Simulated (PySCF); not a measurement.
# B2H6O2Si: NMR shifts at several levels of theory, part 2 of 2

PySCF 2.14.0. Atoms count from 0. Earlier steps stand in the parts before.

## Step 9: Shielding tensors: KT3/pcSseg-2

What the job is given:

```
{"job": {"kind": "nmr", "xc": "KT3", "basis": "pcSseg-2", "pop": false}, "charge": 0, "multiplicity": 1}
B      2.416348     1.100884     0.570371
O      1.399995     0.495918    -0.045323
B      0.394740    -0.140895    -0.683346
O     -0.897551     0.081846    -0.350540
Si    -1.719806     1.049753     0.743565
H      2.913652     0.578107     1.544178
H      2.808857     2.162899     0.139328
H      0.660848    -0.921161    -1.564161
H     -0.810581     1.511790     1.833448
H     -2.825613     0.235603     1.315748
H     -2.273375     2.225848     0.015955
```

With the program's defaults for keys left out, this is: GIAO KT3/pcSseg-2 NMR shielding, non-relativistic, gas phase.

Standard output:

```text
coarse grid: 9688 points
cycle   1  E = -498.4770846537  dE =  4.001e-01  |g| = 1.083e+00  |ddm| = 2.848e+00
cycle   2  E = -497.4650489324  dE =  1.012e+00  |g| = 2.409e+00  |ddm| = 2.412e+00
cycle   3  E = -498.6772449450  dE = -1.212e+00  |g| = 1.804e-01  |ddm| = 2.112e+00
cycle   4  E = -498.6849435430  dE = -7.699e-03  |g| = 9.190e-02  |ddm| = 2.563e-01
cycle   5  E = -498.6872911301  dE = -2.348e-03  |g| = 1.726e-02  |ddm| = 1.055e-01
cycle   6  E = -498.6873566460  dE = -6.552e-05  |g| = 5.095e-03  |ddm| = 1.918e-02
cycle   7  E = -498.6873597973  dE = -3.151e-06  |g| = 3.352e-03  |ddm| = 4.774e-03
cycle   8  E = -498.6873616333  dE = -1.836e-06  |g| = 1.032e-03  |ddm| = 1.865e-03
final grid: 88992 points
cycle   9  E = -498.7192661688  dE = -3.120e-04  |g| = 1.653e-02  |ddm| = 2.130e-01
cycle  10  E = -498.7191729332  dE =  9.324e-05  |g| = 2.693e-02  |ddm| = 1.997e-02
cycle  11  E = -498.7192966417  dE = -1.237e-04  |g| = 4.595e-03  |ddm| = 1.523e-02
cycle  12  E = -498.7193002002  dE = -3.559e-06  |g| = 6.980e-04  |ddm| = 2.903e-03
cycle  13  E = -498.7193002819  dE = -8.165e-08  |g| = 3.806e-04  |ddm| = 5.865e-04
cycle  14  E = -498.7193003070  dE = -2.512e-08  |g| = 7.645e-05  |ddm| = 2.161e-04
cycle  15  E = -498.7193003086  dE = -1.590e-09  |g| = 1.556e-05  |ddm| = 8.471e-05
cycle  16  E = -498.7193003087  dE = -6.548e-11  |g| = 2.513e-06  |ddm| = 2.003e-05
converged SCF energy = -498.7193003087

GIAO shielding tensors (ppm)
atom      isotropic    diamagn.    paramagn.     s11        s22        s33       span
  0 B       59.956     195.213    -135.257     15.266     61.714    102.887     87.621
  1 O       44.785     398.912    -354.127    -53.948     22.167    166.136    220.084
  2 B       81.682     196.579    -114.897     66.728     83.802     94.517     27.789
  3 O      216.735     395.660    -178.925    134.147    205.018    311.039    176.892
  4 Si     403.846     879.798    -475.952    360.807    381.303    469.429    108.622
  5 H       26.074      29.458      -3.384     25.373     26.025     26.825      1.452
  6 H       26.081      28.170      -2.089     25.356     26.018     26.869      1.514
  7 H       26.821      28.037      -1.216     23.954     26.404     30.105      6.151
  8 H       26.239      30.283      -4.044     23.098     25.605     30.013      6.915
  9 H       26.536      28.777      -2.241     23.734     24.925     30.949      7.215
 10 H       26.497      28.575      -2.078     23.692     24.752     31.046      7.354
```

Wall time 31 s (1 thread of Arm Neoverse V2, shared host); peak memory 0.82 GiB.

In short: δ B0 38.7, B2 17.0, O1 279.0, O3 107.1, H5 5.28, H8 4.93 ppm (means over like atoms).

## Step 10: Nuclear shieldings: B97-D/pcSseg-2

The job, as its differences from that of step 9:

```diff
@@ -1,2 +1,2 @@
-{"job": {"kind": "nmr", "xc": "KT3", "basis": "pcSseg-2", "pop": false}, "charge": 0, "multiplicity": 1}
+{"job": {"kind": "nmr", "xc": "B97-D", "basis": "pcSseg-2", "pop": false}, "charge": 0, "multiplicity": 1}
 B      2.416348     1.100884     0.570371
```

With the program's defaults for keys left out, this is: GIAO B97-D/pcSseg-2 NMR shielding, non-relativistic, gas phase.

Standard output:

```text
coarse grid: 9688 points
cycle   1  E = -493.1499759477  dE =  3.765e-01  |g| = 1.090e+00  |ddm| = 2.309e+00
cycle   2  E = -492.1622610945  dE =  9.877e-01  |g| = 2.422e+00  |ddm| = 2.179e+00
cycle   3  E = -493.3446891123  dE = -1.182e+00  |g| = 1.879e-01  |ddm| = 1.894e+00
cycle   4  E = -493.3531664692  dE = -8.477e-03  |g| = 8.862e-02  |ddm| = 2.428e-01
cycle   5  E = -493.3553165529  dE = -2.150e-03  |g| = 1.754e-02  |ddm| = 9.725e-02
cycle   6  E = -493.3553852162  dE = -6.866e-05  |g| = 4.442e-03  |ddm| = 1.843e-02
cycle   7  E = -493.3553892589  dE = -4.043e-06  |g| = 1.320e-03  |ddm| = 4.933e-03
final grid: 88992 points
cycle   8  E = -493.3638706343  dE = -1.760e-04  |g| = 6.482e-03  |ddm| = 6.106e-02
cycle   9  E = -493.3638671460  dE =  3.488e-06  |g| = 7.063e-03  |ddm| = 1.188e-02
cycle  10  E = -493.3638743847  dE = -7.239e-06  |g| = 3.715e-03  |ddm| = 5.900e-03
cycle  11  E = -493.3638767165  dE = -2.332e-06  |g| = 6.351e-04  |ddm| = 1.985e-03
cycle  12  E = -493.3638768150  dE = -9.847e-08  |g| = 8.451e-05  |ddm| = 6.566e-04
cycle  13  E = -493.3638768154  dE = -3.904e-10  |g| = 6.415e-05  |ddm| = 9.034e-05
cycle  14  E = -493.3638768162  dE = -7.801e-10  |g| = 1.394e-05  |ddm| = 3.864e-05
converged SCF energy = -493.3638768162

GIAO shielding tensors (ppm)
atom      isotropic    diamagn.    paramagn.     s11        s22        s33       span
  0 B       56.530     194.528    -137.998     10.532     57.575    101.483     90.951
  1 O       43.193     409.271    -366.078    -59.217     22.434    166.363    225.580
  2 B       78.348     195.183    -116.835     62.793     79.846     92.406     29.612
  3 O      216.051     395.790    -179.739    132.503    200.597    315.054    182.551
  4 Si     386.327     878.461    -492.135    343.750    363.630    451.599    107.849
  5 H       26.026      29.794      -3.768     25.437     25.947     26.695      1.258
  6 H       26.034      28.840      -2.806     25.422     25.935     26.746      1.325
  7 H       26.809      28.891      -2.082     24.008     26.410     30.009      6.001
  8 H       26.215      30.215      -3.999     23.060     25.611     29.976      6.917
  9 H       26.506      28.817      -2.311     23.707     24.915     30.895      7.188
 10 H       26.468      28.625      -2.157     23.680     24.736     30.988      7.307
```

Wall time 29 s (1 thread of Arm Neoverse V2, shared host); peak memory 0.82 GiB.

In short: δ B0 39.8, B2 18.0, O1 282.0, O3 109.1, H5 5.37, H8 5.00 ppm (means over like atoms).

## Step 11: Shielding tensors: B3LYP/pcSseg-2

The job, as its differences from that of step 10:

```diff
@@ -1,2 +1,2 @@
-{"job": {"kind": "nmr", "xc": "B97-D", "basis": "pcSseg-2", "pop": false}, "charge": 0, "multiplicity": 1}
+{"job": {"kind": "nmr", "xc": "B3LYP", "basis": "pcSseg-2", "pop": false}, "charge": 0, "multiplicity": 1}
 B      2.416348     1.100884     0.570371
```

Level: GIAO B3LYP/pcSseg-2 NMR shielding, non-relativistic, gas phase.

Standard output:

```text
coarse grid: 9688 points
cycle   1  E = -493.3734171890  dE =  3.788e-01  |g| = 9.877e-01  |ddm| = 2.275e+00
cycle   2  E = -492.9717291188  dE =  4.017e-01  |g| = 1.750e+00  |ddm| = 1.394e+00
cycle   3  E = -493.5341155801  dE = -5.624e-01  |g| = 1.030e-01  |ddm| = 1.050e+00
cycle   4  E = -493.5363727383  dE = -2.257e-03  |g| = 3.755e-02  |ddm| = 1.103e-01
cycle   5  E = -493.5367112282  dE = -3.385e-04  |g| = 8.064e-03  |ddm| = 4.064e-02
cycle   6  E = -493.5367206242  dE = -9.396e-06  |g| = 4.608e-03  |ddm| = 6.877e-03
cycle   7  E = -493.5367240496  dE = -3.425e-06  |g| = 9.575e-04  |ddm| = 2.232e-03
final grid: 88992 points
cycle   8  E = -493.5419750106  dE = -7.619e-05  |g| = 2.656e-03  |ddm| = 4.829e-02
cycle   9  E = -493.5419742207  dE =  7.899e-07  |g| = 3.352e-03  |ddm| = 3.982e-03
cycle  10  E = -493.5419761223  dE = -1.902e-06  |g| = 8.397e-04  |ddm| = 1.898e-03
cycle  11  E = -493.5419762311  dE = -1.088e-07  |g| = 2.257e-04  |ddm| = 5.428e-04
cycle  12  E = -493.5419762397  dE = -8.600e-09  |g| = 8.332e-05  |ddm| = 1.863e-04
cycle  13  E = -493.5419762408  dE = -1.069e-09  |g| = 1.974e-05  |ddm| = 4.188e-05
cycle  14  E = -493.5419762408  dE = -7.253e-11  |g| = 3.663e-06  |ddm| = 1.495e-05
converged SCF energy = -493.5419762408

GIAO shielding tensors (ppm)
atom      isotropic    diamagn.    paramagn.     s11        s22        s33       span
  0 B       52.686     192.419    -139.733      2.401     53.906    101.752     99.351
  1 O       37.774     407.854    -370.080    -71.367     17.688    167.001    238.368
  2 B       76.004     192.805    -116.801     59.069     76.503     92.441     33.372
  3 O      213.797     395.761    -181.964    125.293    200.696    315.402    190.110
  4 Si     375.269     876.954    -501.685    332.546    352.651    440.611    108.065
  5 H       26.027      29.644      -3.617     25.412     25.943     26.726      1.313
  6 H       26.036      28.857      -2.821     25.397     25.928     26.784      1.387
  7 H       26.833      28.927      -2.094     23.963     26.454     30.081      6.118
  8 H       26.281      29.782      -3.501     23.109     25.701     30.034      6.925
  9 H       26.526      28.602      -2.076     23.711     24.892     30.974      7.262
 10 H       26.505      28.423      -1.918     23.705     24.743     31.067      7.362
```

It took 21 s on 1 thread of Arm Neoverse V2, shared host; peak memory 1 GiB.

This run: δ B0 43.7, B2 20.4, O1 288.1, O3 112.1, H5 5.36, H8 4.95 ppm (means over like atoms).

## Step 12: Comparing the runs: NMR shifts

Shifts (ppm) of some atoms, chosen among heavy atoms and hydrogens apart, means over like atoms, with basis size and wall time:

| run | H5 | H8 | B0 | B2 | O1 | O3 | Si4 | functions | time |
| --- | --- | --- | --- | --- | --- | --- | --- | --- | --- |
| HF/pcSseg-2 | 4.96 | 4.53 | 42.5 | 22.5 | 218.3 | 80.5 | -48.1 | 271 | 12 s |
| LDA/pcSseg-2 | 5.80 | 5.46 | 48.5 | 20.6 | 335.2 | 129.2 | -43.6 | 271 | 25 s |
| PBE/pcSseg-2 | 5.59 | 5.21 | 43.2 | 18.8 | 310.6 | 120.0 | -46.4 | 271 | 29 s |
| BLYP/pcSseg-2 | 5.47 | 5.10 | 42.3 | 18.7 | 306.7 | 120.9 | -53.7 | 271 | 30 s |
| BP86/pcSseg-2 | 5.55 | 5.19 | 42.5 | 18.7 | 304.6 | 117.3 | -46.7 | 271 | 31 s |
| OPBE/pcSseg-2 | 5.54 | 5.09 | 40.7 | 18.1 | 288.4 | 110.6 | -39.5 | 271 | 31 s |
| KT2/pcSseg-2 | 5.41 | 5.15 | 40.4 | 17.2 | 294.4 | 110.9 | -43.9 | 271 | 31 s |
| KT3/pcSseg-2 | 5.28 | 4.93 | 38.7 | 17.0 | 279.0 | 107.1 | -45.6 | 271 | 31 s |
| B97-D/pcSseg-2 | 5.37 | 5.00 | 39.8 | 18.0 | 282.0 | 109.1 | -49.8 | 271 | 29 s |
| B3LYP/pcSseg-2 | 5.36 | 4.95 | 43.7 | 20.4 | 288.1 | 112.1 | -50.7 | 271 | 21 s |

## Step 13: What came out

The summary covers parts 1 to 2.

| quantity | value |
| --- | --- |
| 1H shifts against TMS (HF/pcSseg-2, means over atoms taken as alike) | 4.96, 4.53, 4.20 ppm |
| 11B shifts against BF3·OEt2 (HF/pcSseg-2) | 42.5, 22.5 ppm |
| 17O shifts against H2O (HF/pcSseg-2) | 218.3, 80.5 ppm |
| 29Si shifts against TMS (HF/pcSseg-2) | -48.1 ppm |
| range of the shift of O1 | 218.3 to 335.2 ppm |

Single values in the summary come from the first run of each kind that ended normally (HF/pcSseg-2), which need not be the best level. At HF/pcSseg-2: The largest span, 203 ppm, is at O1, where the paramagnetic term is -315 ppm. In ppm, O1 moves most: its shift spreads over 116.9 ppm, from 218.3 (HF/pcSseg-2) to 335.2 (LDA/pcSseg-2).
